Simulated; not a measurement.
# ZrTiO4: what a guessed cell relaxes into, part 2 of 2

Where does this trial cell of ZrTiO4 go when cell and atoms are let free?

DFT PBE, scalar-relativistic, plane waves, PAW. Earlier steps stand in the parts before.

### 4 Full relaxation

The end of the coarse run is made exact in the group found at a tolerance of 0.06 Å and reduced to its primitive cell. The moments had died out, so spin is switched off.

File input.yaml:

```yaml
crystal:
  lattice:
    - [3.5226065369, 0.0, 0.0]
    - [0.0, 3.5226065369, 0.0]
    - [0.0, 0.0, 4.9873066878]
  atoms:
    - { symbol: Zr, position: [0.0, 0.0, 0.0] }
    - { symbol: Ti, position: [0.5, 0.5, 0.5] }
    - { symbol: O, position: [0.5, 0.0, 0.2591550504] }
    - { symbol: O, position: [0.0, 0.5, 0.7408449496] }
    - { symbol: O, position: [0.5, 0.0, 0.7408449496] }
    - { symbol: O, position: [0.0, 0.5, 0.2591550504] }
basis:
  ecutwfc: 420
kpoints:
  mp_grid: { grid: [8, 8, 6] }
hamiltonian:
  xc: pbe
scf:
  occupations: { method: gaussian, width: 0.02 }
output:
  forces: true
  stress: true
  eigenvalues: true
relax:
  adjacent_minimum: "off"
  f_tol: 0.01
  max_steps: 80
  cell: { stress_tol: 0.05 }
```

Started as:

```console
$ dft run input.yaml --threads 1 --pin off --max-ram 2560MiB --backend cpu --events-out ev --progress --plain --runs-dir out
```

Log (excerpt; [...] marks lines left out):

```text
Warning: RAYON_NUM_THREADS=1 ignored (pool sized by the plan → 1); use --threads N
[...]
Pseudopotentials: kind: paw
Pseudopotential: Zr, paw, valence charge 12, recommended cutoff 420 eV (normal), Zr.paw
Pseudopotential: Ti, paw, valence charge 12, recommended cutoff 420 eV (normal), Ti.paw
Pseudopotential: O, paw, valence charge 6, recommended cutoff 420 eV (normal), O.paw
Functional definition: PBE
[...]
Crystal: 6 atoms, lattice volume = 61.886 Å³
Basis set: ecut = 420 eV, 1229 PW (Γ), exchange–correlation on 48×48×72 points (8 copies of the dense FFT grid, shifted against one another)
Bands: 30, of which v1, the nominal top of the filled ones, is band 24 counted from 1 (23 counted from 0)
Symmetry: 16 space group operations
Space group: P4/mmm (ITA 123), of the structure as read, at distance tolerance 4.0e-5 Å
k-points: 60 of 384
[...]
       -0.000000       0.000000      -0.001154
  P = ⅓ Tr σ = -0.0089 GPa (-0.089 kbar)
--- Band table (eV; the first three rows and the last of 60) ---
[...]
--- Relaxed structure (2 steps of the walk, 2 accepted, 1 SCFs on fresh bases) ---
  F+E_penalty+E_count = -8961.40280589 eV   max|allowed force component| = 2.181e-4 eV/Å   (the final SCF, on the basis selected at the relaxed cell)
  cell:  # Å, volume = 61.8731 Å³
    - [3.5223913395377195, -1.286375527956011e-34, 2.411954114917521e-35]
    - [-1.286375527956011e-34, 3.5223913395377195, -1.0719796066300093e-35]
    - [3.794272086115496e-35, -1.5177088344461985e-35, 4.986855292913618]
  atoms:
    - { symbol: Zr, position: [3.648455038722704e-37, 1.779734165230588e-36, 9.05801334229898e-22] }
    - { symbol: Ti, position: [0.5, 0.5, 0.5] }
    - { symbol: O, position: [0.5, -2.064491631667484e-36, 0.25917780849615435] }
    - { symbol: O, position: [-7.563870202230004e-37, 0.5, 0.7408221915038455] }
    - { symbol: O, position: [0.5, -3.5594683304611625e-37, 0.7408221915038455] }
    - { symbol: O, position: [-7.563870202230027e-37, 0.5, 0.25917780849615435] }
```

Wall time 23 s (1 thread of Intel Xeon Platinum 8259CL at 2.50GHz (Skylake/Cascade Lake), shared host); peak memory 0.47 GiB.

Relaxation path:

| step | E - E(step 1) (eV/cell) | largest force component (eV/Å) | pressure (GPa) | volume (Å³) |
| --- | --- | --- | --- | --- |
| 1 | 0.0000 | 0.0029 | -0.06 | 61.89 |
| 2 | -0.0001 | 0.0002 | -0.01 | 61.87 |
| 3 | 0.0000 | 0.0002 | -0.01 | 61.87 |

Step 1 is the start. Step 3 repeats the geometry before it on a plane-wave basis chosen anew for that cell, so its energy need not be comparable with the rows above.

|  | before | after | change |
| --- | --- | --- | --- |
| a (Å) | 3.523 | 3.522 | 0.0 % |
| b (Å) | 3.523 | 3.522 | 0.0 % |
| c (Å) | 4.987 | 4.987 | 0.0 % |
| volume (Å³/atom) | 10.31 | 10.31 | 0.0 % |
| shortest distance (Å) | 2.132 | 2.132 | 0.0 % |
| space group (0.01 Å) | P4/mmm | P4/mmm | same |

The run keeps the 16 symmetry operations of the start, so it could not have lowered the symmetry.

### 5 Results

What follows sums up all 2 parts. Changes of volume or cell count from the first structure of part 1.

| quantity | value |
| --- | --- |
| symmetry at the end (tolerance 0.02 Å) | space group P4/mmm (No. 123) |
| conventional cell | a = 3.522 Å, b = 3.522 Å, c = 4.987 Å, α = 90.00°, β = 90.00°, γ = 90.00° |
| volume | 10.31 Å³/atom |
| energy over the elements (uncorrected; H, N, O, F and Cl as molecules) | -3.00 eV/atom |
| gap on the mesh | 1.37 eV |

In words: The space group P4/mmm (No. 123) is kept, and the volume per atom shrinks by 8.2 % from the first guess. It lies below the elements, which doesn't yet make it stable: competing phases were not computed in this session. No finished test with a distortion of lower symmetry is shown, so the end may be a saddle point. Other magnetic orders were not searched.
